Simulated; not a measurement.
From input file to script: C₂H₇GeNO, SMILES [CH3][GeH2][C](N)=O.

```yaml
crystal:
  periodic: [false, false, false]
  atoms:
    - { symbol: C, position_ang: [1.7645, -0.2027, 0.2465] }
    - { symbol: Ge, position_ang: [0.1257, -0.9412, -0.4941] }
    - { symbol: C, position_ang: [-1.2174, 0.4282, -0.5537] }
    - { symbol: "N", position_ang: [-1.6308, 1.0805, 0.6443] }
    - { symbol: O, position_ang: [-1.7326, 0.7481, -1.6566] }
    - { symbol: H, position_ang: [2.5432, -0.9919, 0.2797] }
    - { symbol: H, position_ang: [1.5705, 0.1698, 1.2732] }
    - { symbol: H, position_ang: [2.113, 0.6352, -0.3915] }
    - { symbol: H, position_ang: [0.3975, -1.4657, -1.927] }
    - { symbol: H, position_ang: [-0.3656, -2.1056, 0.4028] }
    - { symbol: H, position_ang: [-2.361, 1.8262, 0.6148] }
    - { symbol: H, position_ang: [-1.2068, 0.8192, 1.5617] }
basis:
  gaussian: { orbitals: cc-pVDZ }
hamiltonian:
  xc: r2scan
output:
  forces: true
```

Launched from the shell:
```console
$ dft run input.yaml --threads 1 --pin off --max-ram 4096MiB --backend cpu --events-out ev --progress --plain --runs-dir out
Engine: dft, x86_64-unknown-linux-gnu
Functional definition: r2SCAN
  parameter k0 = 0.174
  parameter k1 = 0.065
  parameter a1 = 4.9479
  exchange = r2scan_x(k0 = k0, k1 = k1, a1 = a1)
  correlation = r2scan_c
1474 factors; their error is unknown
mean field evaluation 1: about -62229.4491 eV, gradient 6.9e1 eV
mean field evaluation 2: about -62210.3896 eV, gradient 1.1e2 eV
mean field evaluation 4: about -62239.2570 eV, gradient 8.6e0 eV
mean field evaluation 8: about -62239.4291 eV, gradient 2.5e-1 eV
mean field evaluation 16: about -62239.3858 eV, gradient 1.4e-4 eV
mean field -62239.38580340 eV, -2287.2552409040 hartree, gradient 3.0e-5 eV, S^2 0.000000; 0 other end points of the search recorded, 0 dependent functions left out
the calculation of the forces begins
reference -62239.38581378 eV, -2287.2552412856 hartree; 33, 33 occupied and 85, 85 virtual orbitals, 1474 factors
Total energy: -62239.38581378 eV, -2287.2552412856 hartree
Atom 0 at     1.764500    -0.202700     0.246500 Å, force     0.289719     0.086400     0.166262 eV/Å
Atom 1 at     0.125700    -0.941200    -0.494100 Å, force     0.742562    -1.060417    -0.052776 eV/Å
Atom 2 at    -1.217400     0.428200    -0.553700 Å, force    -2.819468     2.583826    -0.775877 eV/Å
Atom 3 at    -1.630800     1.080500     0.644300 Å, force     0.700925    -0.760020    -0.482069 eV/Å
Atom 4 at    -1.732600     0.748100    -1.656600 Å, force     0.992743    -0.573028     2.071395 eV/Å
Atom 5 at     2.543200    -0.991900     0.279700 Å, force    -0.134774     0.295919     0.051447 eV/Å
Atom 6 at     1.570500     0.169800     1.273200 Å, force     0.186764    -0.062760    -0.257019 eV/Å
Atom 7 at     2.113000     0.635200    -0.391500 Å, force    -0.037806    -0.223221     0.236686 eV/Å
Atom 8 at     0.397500    -1.465700    -1.927000 Å, force    -0.194716     0.147966     0.235972 eV/Å
Atom 9 at    -0.365600    -2.105600     0.402800 Å, force     0.042620     0.039781    -0.036997 eV/Å
Atom 10 at    -2.361000     1.826200     0.614800 Å, force     0.815447    -0.847184    -0.095098 eV/Å
Atom 11 at    -1.206800     0.819200     1.561700 Å, force    -0.584015     0.372739    -1.061926 eV/Å
Dipole moment:     0.250926     0.057824     0.720275 e Å
```

The script, `energy.py`:
```python
# -*- coding: utf-8 -*-
"""Electronic structure of the C2H7GeNO molecule."""

import json

import dft
import numpy as np
import pandas as pd


def main():
    geometry_ang = [
        ("C", (1.7645, -0.2027, 0.2465)),
        ("Ge", (0.1257, -0.9412, -0.4941)),
        ("C", (-1.2174, 0.4282, -0.5537)),
        ("N", (-1.6308, 1.0805, 0.6443)),
        ("O", (-1.7326, 0.7481, -1.6566)),
        ("H", (2.5432, -0.9919, 0.2797)),
        ("H", (1.5705, 0.1698, 1.2732)),
        ("H", (2.113, 0.6352, -0.3915)),
        ("H", (0.3975, -1.4657, -1.927)),
        ("H", (-0.3656, -2.1056, 0.4028)),
        ("H", (-2.361, 1.8262, 0.6148)),
        ("H", (-1.2068, 0.8192, 1.5617)),
    ]
    system = dft.Crystal.molecule()
    for symbol, xyz in geometry_ang:
        system = system.atom(symbol, xyz)

    calculation = system.calculation().basis(gaussian="cc-pVDZ").functional("r2scan").forces()
    res = calculation.run(threads=1, pin="off")
    data = res.report

    print("reference energy %16.6f eV" % data["reference_energy_ev"])
    print("total energy     %16.6f eV" % data["free_energy_ev"])
    print("occupied orbitals outside the frozen core (up, down):", data["n_occupied"], " frozen:", data["n_frozen"], " virtual:", data["n_virtual"])

    state = data["mean_field"]["state"]
    print(f"mean field: {state['energy']['hartree']:.7f} Ha, <S^2> = {abs(state['spin_squared']):.4f}, stability: {state.get('stability', {}).get('kind')}")

    symbols = [site.symbol for site in system.cartesian_sites]
    forces = np.array(data["forces_ev_ang"])
    print("largest force", round(float(np.linalg.norm(forces, axis=1).max()), 4), "eV/A, rms", round(float(np.sqrt((forces ** 2).mean())), 4))

    charges = data["charge_distribution"]
    table = pd.DataFrame({"atom": symbols, "mulliken": charges["mulliken_charges_e"], "lowdin": charges["lowdin_charges_e"]})
    print(table.round(3).to_string())
    print("dipole (e A):", np.round(charges["dipole_moment_e_ang"], 4) + 0.0)
    with open("c2h7geno.json", "w") as handle:
        json.dump({k: data[k] for k in ("free_energy_ev", "reference_energy_ev", "n_occupied", "n_virtual")}, handle, indent=1)


if __name__ == "__main__":
    main()
```

```console
$ python energy.py
reference energy    -62239.385814 eV
total energy        -62239.385814 eV
occupied orbitals outside the frozen core (up, down): [33, 33]  frozen: 0  virtual: [85, 85]
mean field: -2287.2552413 Ha, <S^2> = 0.0000, stability: minimum
largest force 3.9022 eV/A, rms 0.872
   atom  mulliken  lowdin
0     C    -0.255  -0.104
1    Ge     0.292   0.191
2     C     0.095  -0.371
3     N    -0.197   0.199
4     O    -0.299   0.075
5     H     0.070   0.027
6     H     0.052   0.020
7     H     0.073   0.029
8     H    -0.029  -0.042
9     H    -0.060  -0.058
10    H     0.131   0.016
11    H     0.127   0.017
dipole (e A): [0.2509 0.0578 0.7203]
```

These settings explore the input space; basis and method may be short of convergence. The geometry is a force-field or estimated start, not a minimum of this method, and the basis set is short of its limit. The Löwdin charges here are taken after orthogonalising the functions within each atom; they differ from plain Löwdin charges, and their signs can be unphysical. It ran for 6.2 s on 1 thread of Intel(R) Xeon(R) Platinum 8488C (Sapphire Rapids) (shared host), peak memory 0.31 GiB.

(Lines on the test bed's own set-up are left out of the output.)
